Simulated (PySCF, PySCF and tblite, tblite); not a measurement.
# C6H11N: a path driven as pyramidal inversion, and NMR exchange

Aim: the barrier and rate of pyramidal inversion in C6H11N (`C1C[C@@H](C2CC2)N1`), and what it does to NMR lines.

Programs: PySCF 2.14.0 with density-fitted response routines of our own, and tblite 0.8.0. All values are computed, except where a source is named. Atoms count from 0 throughout.

### Step 1. The starting structure

18 atoms, charge 0, multiplicity 1; geometry from: force field or distance geometry start.

Bonds of the start (Å): C0–C1 1.55, C0–H7 1.09, C0–H8 1.09, C0–N6 1.47, C1–C2 1.54, C1–H10 1.08, C1–H9 1.10, C2–C3 1.52, C2–H11 1.10, C2–N6 1.47, C3–C4 1.52, C3–C5 1.51, C3–H12 1.07, C4–C5 1.51, C4–H13 1.09, C4–H14 1.08, C5–H15 1.07, C5–H16 1.09, N6–H17 1.03.

### Step 2. GFN2-xTB relaxation, start minimum

The job: settings as JSON, then the geometry in Å.

```
{"job": {"xc": "GFN2-xTB", "basis": "xTB", "kind": "relax"}, "charge": 0, "multiplicity": 1}
C      2.197900    -0.091800    -0.218500
C      1.428600     1.212200     0.093600
C      0.366300     0.287000     0.720800
C     -0.818200    -0.163700    -0.124400
C     -1.913200    -1.052100     0.437700
C     -2.214200     0.375500     0.059900
N      1.388600    -0.764300     0.814700
H      2.023900    -0.466100    -1.226200
H      3.270100    -0.071400    -0.023000
H      1.934100     1.849400     0.838300
H      1.127800     1.808400    -0.758600
H      0.016600     0.638000     1.703400
H     -0.504200    -0.356900    -1.127300
H     -2.297500    -1.834000    -0.212700
H     -1.889700    -1.299100     1.485300
H     -2.803200     0.560700    -0.815000
H     -2.388600     1.082100     0.871400
H      1.066300    -1.707500     0.572300
```

The run is started by

```bash
$ OMP_NUM_THREADS=1 python ens_run.py task.json out
```

One launch serves the whole session.

What it wrote:

```text
step      E/eV     max force
  0    -580.23919    0.751
  1    -580.27281    0.461
  2    -580.28624    0.318
  3    -580.30292    0.201
  4    -580.30759    0.188
  5    -580.31226    0.180
  6    -580.31652    0.153
  7    -580.32123    0.181
  8    -580.32548    0.160
  9    -580.32926    0.144
 10    -580.33217    0.128
 11    -580.33426    0.097
 12    -580.33584    0.094
 13    -580.33724    0.086
 14    -580.33843    0.080
 15    -580.33935    0.084
 16    -580.34012    0.060
 17    -580.34092    0.075
 18    -580.34189    0.088
 19    -580.34301    0.086
 20    -580.34418    0.085
 21    -580.34527    0.074
 22    -580.34626    0.076
 23    -580.34731    0.086
 24    -580.34861    0.129
 25    -580.35023    0.134
 26    -580.35207    0.119
 27    -580.35385    0.096
 28    -580.35519    0.063
 29    -580.35599    0.054
 30    -580.35649    0.052
 31    -580.35694    0.055
 32    -580.35743    0.055
 33    -580.35790    0.052
 34    -580.35823    0.035
 35    -580.35842    0.027
 36    -580.35856    0.029
 37    -580.35872    0.033
 38    -580.35892    0.034
 39    -580.35913    0.033
 40    -580.35931    0.033
 41    -580.35945    0.034
 42    -580.35959    0.033
 43    -580.35973    0.034
 44    -580.35987    0.032
 45    -580.35999    0.025
 46    -580.36013    0.034
 47    -580.36030    0.035
 48    -580.36047    0.028
 49    -580.36061    0.030
 50    -580.36072    0.030
 51    -580.36084    0.026
 52    -580.36098    0.025
 53    -580.36115    0.029
 54    -580.36130    0.026
 55    -580.36142    0.025
 56    -580.36152    0.024
 57    -580.36160    0.023
 58    -580.36166    0.015
 59    -580.36169    0.011
 60    -580.36172    0.011
 61    -580.36175    0.011
 62    -580.36178    0.011
 63    -580.36180    0.013
 64    -580.36183    0.013
 65    -580.36185    0.011
 66    -580.36188    0.013
 67    -580.36190    0.013
 68    -580.36193    0.011
 69    -580.36194    0.012
 70    -580.36196    0.011
 71    -580.36199    0.015
 72    -580.36203    0.018
 73    -580.36207    0.015
 74    -580.36210    0.014
 75    -580.36212    0.014
 76    -580.36214    0.014
 77    -580.36217    0.016
 78    -580.36221    0.016
 79    -580.36224    0.016
 80    -580.36227    0.016
 81    -580.36230    0.014
 82    -580.36232    0.014
 83    -580.36236    0.014
 84    -580.36240    0.017
 85    -580.36245    0.020
 86    -580.36251    0.025
 87    -580.36259    0.033
 88    -580.36273    0.037
 89    -580.36289    0.035
 90    -580.36303    0.030
 91    -580.36310    0.017
 92    -580.36314    0.013
 93    -580.36316    0.013
 94    -580.36318    0.011
 95    -580.36320    0.012
 96    -580.36321    0.007
 97    -580.36321    0.005
 98    -580.36321    0.004
 99    -580.36322    0.004
100    -580.36322    0.003
101    -580.36322    0.002
```

Relaxing gained 0.124 eV and moved the atoms by 0.20 Å on average (rms).

### Step 3. Relaxed scan, inversion

The job: settings as JSON, then the geometry in Å.

```
{"job": {"xc": "GFN2-xTB", "basis": "xTB", "coordinate": [["t", [17, 2, 0, 6], 0.3333333333333333], ["t", [2, 0, 17, 6], 0.3333333333333333], ["t", [0, 17, 2, 6], 0.3333333333333333]], "kind": "drive"}, "charge": 0, "multiplicity": 1}
C      2.272210    -0.021411    -0.163449
C      1.312376     1.153512     0.059530
C      0.359079     0.134218     0.711944
C     -0.829707    -0.236762    -0.137893
C     -1.982748    -0.975882     0.473754
C     -2.143255     0.456641     0.068587
N      1.454909    -0.847080     0.729229
H      2.313686    -0.359237    -1.205037
H      3.291469     0.105828     0.207737
H      1.691140     1.900209     0.751141
H      0.933506     1.640162    -0.835924
H      0.028402     0.379724     1.727140
H     -0.565983    -0.495810    -1.157935
H     -2.477938    -1.736036    -0.111397
H     -1.933040    -1.203064     1.527902
H     -2.747424     0.684049    -0.796469
H     -2.202415     1.201554     0.847501
H      1.216973    -1.774296     0.395389
```

What it wrote:

```text
point  coordinate     E/eV
  0    -29.400     -580.31803
  1    -20.100     -580.22770
  2    -10.200     -580.15179
  3     -0.000     -580.12272
  4     10.000     -580.14450
  5     20.000     -580.21868
  6     29.200     -580.30016
  7     37.500     -580.33606
```

The highest point is number 3, 4.5 kcal/mol above the first.

### Step 4. Nudged elastic band, leg 1

The job, as its differences from that of step 3:

```diff
@@ -1,2 +1,2 @@
-{"job": {"xc": "GFN2-xTB", "basis": "xTB", "coordinate": [["t", [17, 2, 0, 6], 0.3333333333333333], ["t", [2, 0, 17, 6], 0.3333333333333333], ["t", [0, 17, 2, 6], 0.3333333333333333]], "kind": "drive"}, "charge": 0, "multiplicity": 1}
+{"job": {"xc": "GFN2-xTB", "basis": "xTB", "kind": "neb"}, "charge": 0, "multiplicity": 1}
 C      2.272210    -0.021411    -0.163449
```

What it wrote:

```text
image   E - E0 / eV
  0       0.0000
  1       0.0092
  2       0.0430
  3       0.2408
  4       0.0748
  5       0.0304
  6       0.0253
```

The highest point is number 3, 5.6 kcal/mol above the first.

### Step 5. Saddle search, leg 1

The job: settings as JSON, then the geometry in Å.

```
{"job": {"xc": "GFN2-xTB", "basis": "xTB", "kind": "saddle"}, "charge": 0, "multiplicity": 1}
C      2.344413     0.005329    -0.327551
C      1.291412     1.114869    -0.172176
C      0.351541     0.056581     0.448934
C     -0.900307    -0.240410    -0.344235
C     -2.052184    -0.950758     0.302632
C     -2.169665     0.500367    -0.048621
N      1.413697    -0.894938     0.284274
H      2.612611    -0.238247    -1.366429
H      3.271362     0.167836     0.239666
H      1.575865     1.916852     0.503109
H      0.929403     1.534540    -1.106373
H      0.078354     0.256296     1.498314
H     -0.693500    -0.482297    -1.379650
H     -2.607531    -1.669245    -0.280601
H     -1.963421    -1.215332     1.345375
H     -2.806750     0.782502    -0.872818
H     -2.155703     1.219348     0.756619
H      1.480404    -1.863290     0.519531
```

What it wrote:

```text
step      E/eV     max force
  0    -580.12239   0.0645
  1    -580.12312   0.0194
  2    -580.12315   0.0010
lowest wavenumbers (cm-1): -613.5 57.5 135.0 187.4 298.6 383.5
```

Point group C1; 1 imaginary mode, 614i cm⁻¹, carried by H17, N6. Steps downhill from it reached both ends.

### Step 6. Shieldings, start: PBE0/pcSseg-1

The job: settings as JSON, then the geometry in Å.

```
{"job": {"kind": "nmr", "xc": "PBE0", "basis": "pcSseg-1", "pop": false}, "charge": 0, "multiplicity": 1}
C      2.272210    -0.021411    -0.163449
C      1.312376     1.153512     0.059530
C      0.359079     0.134218     0.711944
C     -0.829707    -0.236762    -0.137893
C     -1.982748    -0.975882     0.473754
C     -2.143255     0.456641     0.068587
N      1.454909    -0.847080     0.729229
H      2.313686    -0.359237    -1.205037
H      3.291469     0.105828     0.207737
H      1.691140     1.900209     0.751141
H      0.933506     1.640162    -0.835924
H      0.028402     0.379724     1.727140
H     -0.565983    -0.495810    -1.157935
H     -2.477938    -1.736036    -0.111397
H     -1.933040    -1.203064     1.527902
H     -2.747424     0.684049    -0.796469
H     -2.202415     1.201554     0.847501
H      1.216973    -1.774296     0.395389
```

What it wrote:

```text
coarse grid: 14400 points
cycle   1  E = -289.4729061138  dE =  1.023e+00  |g| = 4.024e-01  |ddm| = 3.714e+00
cycle   2  E = -289.4677133228  dE =  5.193e-03  |g| = 4.507e-01  |ddm| = 8.530e-01
cycle   3  E = -289.5165806586  dE = -4.887e-02  |g| = 4.437e-02  |ddm| = 4.463e-01
cycle   4  E = -289.5168607867  dE = -2.801e-04  |g| = 2.164e-02  |ddm| = 4.616e-02
cycle   5  E = -289.5169535821  dE = -9.280e-05  |g| = 6.253e-03  |ddm| = 2.419e-02
cycle   6  E = -289.5169618980  dE = -8.316e-06  |g| = 6.950e-04  |ddm| = 6.449e-03
final grid: 137336 points
cycle   7  E = -289.5586985409  dE = -4.819e-05  |g| = 9.077e-03  |ddm| = 3.360e-02
cycle   8  E = -289.5586906415  dE =  7.899e-06  |g| = 1.080e-02  |ddm| = 1.930e-02
cycle   9  E = -289.5587200485  dE = -2.941e-05  |g| = 5.356e-04  |ddm| = 1.062e-02
cycle  10  E = -289.5587200994  dE = -5.087e-08  |g| = 2.579e-04  |ddm| = 7.416e-04
cycle  11  E = -289.5587201151  dE = -1.568e-08  |g| = 3.491e-05  |ddm| = 2.479e-04
cycle  12  E = -289.5587201154  dE = -2.683e-10  |g| = 4.988e-06  |ddm| = 3.916e-05
converged SCF energy = -289.5587201154

GIAO shielding tensors (ppm)
atom      isotropic    diamagn.    paramagn.     s11        s22        s33       span
  0 C      140.121     248.488    -108.367    117.558    130.151    172.654     55.096
  1 C      159.726     250.270     -90.544    143.079    155.188    180.910     37.831
  2 C      118.713     243.374    -124.661    105.115    113.941    137.083     31.969
  3 C      166.149     246.427     -80.278    132.051    153.729    212.667     80.616
  4 C      181.118     253.989     -72.871    150.990    177.049    215.315     64.326
  5 C      183.959     253.264     -69.305    156.523    178.564    216.789     60.265
  6 N      217.859     322.927    -105.068    169.302    221.061    263.213     93.910
  7 H       27.861      30.366      -2.505     25.035     25.709     32.839      7.805
  8 H       28.041      28.439      -0.398     24.321     25.433     34.367     10.046
  9 H       29.093      30.422      -1.329     25.991     26.796     34.491      8.500
 10 H       29.816      31.194      -1.378     26.566     28.622     34.261      7.695
 11 H       28.944      32.328      -3.383     24.183     30.482     32.168      7.984
 12 H       30.757      32.622      -1.865     24.477     29.600     38.193     13.716
 13 H       31.213      30.893       0.320     25.555     26.739     41.344     15.789
 14 H       31.608      31.689      -0.082     26.105     28.355     40.363     14.258
 15 H       31.305      30.783       0.522     25.680     26.767     41.469     15.789
 16 H       31.726      31.641       0.085     25.961     28.631     40.585     14.624
 17 H       31.047      34.254      -3.207     24.373     30.291     38.476     14.103
```

It took 40 s on 1 thread of Intel Xeon at 2.70GHz, shared host; peak memory 0.73 GiB.

This run: HOMO -6.21 eV, LUMO 1.38 eV; dipole 1.38 D.

(Part 1 of 2 ends here.)
